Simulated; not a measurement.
# CsSnF3: one candidate structure, part 2 of 2

Where does CsSnF3 go from the start given, cubic perovskite type (Pm-3m, No. 221)?

DFT PBEsol, scalar-relativistic, plane waves, PAW.

### 4 Full relaxation

Input file input.yaml:

```yaml
crystal:
  lattice:
    - [4.7183956127, 0.0, 0.0]
    - [0.0, 4.7183956127, 0.0]
    - [0.0, 0.0, 4.7183956127]
  atoms:
    - { symbol: Cs, position: [0.0, 0.0, 0.0] }
    - { symbol: Sn, position: [0.5, 0.5, 0.5] }
    - { symbol: F, position: [0.0, 0.5, 0.5] }
    - { symbol: F, position: [0.5, 0.0, 0.5] }
    - { symbol: F, position: [0.5, 0.5, 0.0] }
basis:
  ecutwfc: 420
kpoints:
  mp_grid: { grid: [6, 6, 6] }
hamiltonian:
  xc: pbesol
scf:
  occupations: { method: gaussian, width: 0.02 }
output:
  forces: true
  stress: true
  eigenvalues: true
relax:
  adjacent_minimum: "off"
  f_tol: 0.01
  max_steps: 80
  cell: { stress_tol: 0.05 }
```

Command:

```bash
> dft run input.yaml --threads 1 --pin off --max-ram 2560MiB --backend cpu --events-out ev --progress --plain --runs-dir out
```

The log of the run, cut to the lines that bear on the results:

```text
Warning: RAYON_NUM_THREADS=1 ignored (pool sized by the plan → 1); use --threads N
[...]
Pseudopotentials: kind: paw
Pseudopotential: Cs, paw, valence charge 9, recommended cutoff 420 eV (normal), Cs.paw
Pseudopotential: Sn, paw, valence charge 14, recommended cutoff 420 eV (normal), Sn.paw
Pseudopotential: F, paw, valence charge 7, recommended cutoff 420 eV (normal), F.paw
Functional definition: PBEsol
[...]
Crystal: 5 atoms, lattice volume = 105.047 Å³
Basis set: ecut = 420 eV, 2103 PW (Γ), exchange–correlation on 64×64×64 points (8 copies of the dense FFT grid, shifted against one another)
Bands: 27, of which v1, the nominal top of the filled ones, is band 22 counted from 1 (21 counted from 0)
Symmetry: 48 space group operations
Space group: Pm-3m (ITA 221), of the structure as read, at distance tolerance 4.7e-5 Å
k-points: 20 of 216
[...]
        0.010856       0.000000       0.000000
        0.000000       0.010856       0.000000
        0.000000       0.000000       0.010856
  P = ⅓ Tr σ = 0.0109 GPa (0.109 kbar)
--- Band table (eV; the first three rows and the last of 20) ---
[... band rows left out ...]
[...]
--- Relaxed structure (2 steps of the walk, 2 accepted, 1 SCFs on fresh bases) ---
  F+E_penalty+E_count = -13940.70751752 eV   max|allowed force component| = 1.181e-29 eV/Å   (the final SCF, on the basis selected at the relaxed cell)
  cell:  # Å, volume = 104.7972 Å³
    - [4.714654906851902, 5.216060266048763e-35, -1.6049416203226965e-35]
    - [5.216060266048763e-35, 4.714654906851902, -4.012354050806741e-36]
    - [-1.6049416203226965e-35, -4.012354050806741e-36, 4.714654906851902]
  atoms:
    - { symbol: Cs, position: [-3.061310616690475e-35, -1.7007281203835972e-35, -2.721164992613756e-36] }
    - { symbol: Sn, position: [0.5, 0.5, 0.5] }
    - { symbol: F, position: [5.61240279726587e-35, 0.5, 0.5] }
    - { symbol: F, position: [0.5, 1.020436872230158e-35, 0.5] }
    - { symbol: F, position: [0.5, 0.5, 6.802912481534389e-37] }
```

Run time: 11 s. Hardware: 1 thread of Arm Neoverse V1, shared host; peak memory 0.38 GiB.

Step by step:

| step | energy from step 1 (eV/cell) | largest force component (eV/Å) | pressure (GPa) | volume (Å³) |
| --- | --- | --- | --- | --- |
| 1 | 0.0000 | 0.0000 | -0.10 | 105.05 |
| 2 | -0.0007 | 0.0000 | 0.02 | 104.80 |
| 3 | -0.0003 | 0.0000 | 0.01 | 104.80 |

Step 1 is the start. Step 3 repeats the geometry before it on a plane-wave basis chosen anew for that cell, so its energy need not be comparable with the rows above.

|  | before | after | change |
| --- | --- | --- | --- |
| a (Å) | 4.718 | 4.715 | -0.1 % |
| b (Å) | 4.718 | 4.715 | -0.1 % |
| c (Å) | 4.718 | 4.715 | -0.1 % |
| volume (Å³/atom) | 21.01 | 20.96 | -0.2 % |
| shortest distance (Å) | 2.359 | 2.357 | -0.1 % |
| space group (0.01 Å) | Pm-3m | Pm-3m | same |

The run keeps the 48 symmetry operations of the start, so it could not have lowered the symmetry.

### 5 Results

This closing draws on all 2 parts. Changes of volume or cell count from the first structure of part 1.

Formation energies count from the elements, computed with the same settings in runs not shown here.

```
                          quantity                                                                      value
                              cell  a = 4.715 Å, b = 4.715 Å, c = 4.715 Å, α = 90.00°, β = 90.00°, γ = 90.00°
                       space group                                                            Pm-3m (No. 221)
                            volume                                                              20.96 Å³/atom
                   gap on the mesh                                                                    1.36 eV
formation energy from the elements                                                             -2.440 eV/atom
```

The space group stayed Pm-3m, and from the first guess the volume went from 23.54 to 20.96 Å³/atom. With -2.44 eV/atom it lies under the elements, which doesn't yet make it stable against other compounds of them.

These are semilocal Kohn-Sham gaps, which aren't the measured quantity. Such gaps usually fall short of the measured ones. Spin-orbit coupling is left out, though the cell holds Sn; it can move the gap.
